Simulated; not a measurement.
# Sr3SnO: the cost of one run

Computed with an electronic-structure code (DFT PBE, scalar-relativistic, plane waves, PAW, unless a step's input says otherwise).

## (1) The starting structure

It takes space group Pm-3m (No. 221, cubic). Conventional cell: a = 4.703 Å, b = 4.703 Å, c = 4.703 Å, α = 90.00°, β = 90.00°, γ = 90.00°. Around Sr (site symmetry 4/mmm) lie 2 Sn at 2.35 Å and 8 Sr at 3.33 Å and 4 O at 3.33 Å. Sn (site symmetry m-3m) has 6 Sr at 2.35 Å in its first shell of neighbours. Around O (site symmetry m-3m) lie 12 Sr at 3.33 Å.

Structure file:

```
Sr Sn O
1.0
     4.70283    0.00000    0.00000
     0.00000    4.70283    0.00000
     0.00000    0.00000    4.70283
Sr Sn O
3 1 1
Direct
  0.00000 0.00000 0.50000
  0.50000 0.00000 0.00000
  0.00000 0.50000 0.00000
  0.00000 0.00000 0.00000
  0.50000 0.50000 0.50000
```

The cell is invented: species swapped into a database cell of CsIO3 (Pm-3m, No. 221), with Sn on the Cs sites, O on the I sites and Sr on the O sites. Lengths come from tabulated atomic sizes and are only a guess.

## (2) The guess as it stands, on a coarse mesh

Contents of input.yaml:

```yaml
crystal:
  lattice:
    - [4.70283052, 0.0, 0.0]
    - [0.0, 4.70283052, 0.0]
    - [0.0, 0.0, 4.70283052]
  atoms:
    - { symbol: Sr, position: [0.0, 0.0, 0.5] }
    - { symbol: Sr, position: [0.5, 0.0, 0.0] }
    - { symbol: Sr, position: [0.0, 0.5, 0.0] }
    - { symbol: Sn, position: [0.0, 0.0, 0.0] }
    - { symbol: O, position: [0.5, 0.5, 0.5] }
basis:
  ecutwfc: 420
kpoints:
  mp_grid: { grid: [4, 4, 4] }
hamiltonian:
  xc: pbe
scf:
  occupations: { method: gaussian, width: 0.1 }
  lower_state_search: "off"
output:
  forces: true
  stress: true
  eigenvalues: true
```

The run is started by

```sh
$ dft run input.yaml --threads 1 --pin off --max-ram 2560MiB --backend cpu --events-out ev --progress --plain --runs-dir out
```

**Question.** How long does this run take on 1 thread of Intel Xeon at 2.50GHz (Skylake/Cascade Lake), shared host, and how much memory does it need?

About 3.9 s, with a peak of 0.37 GiB.
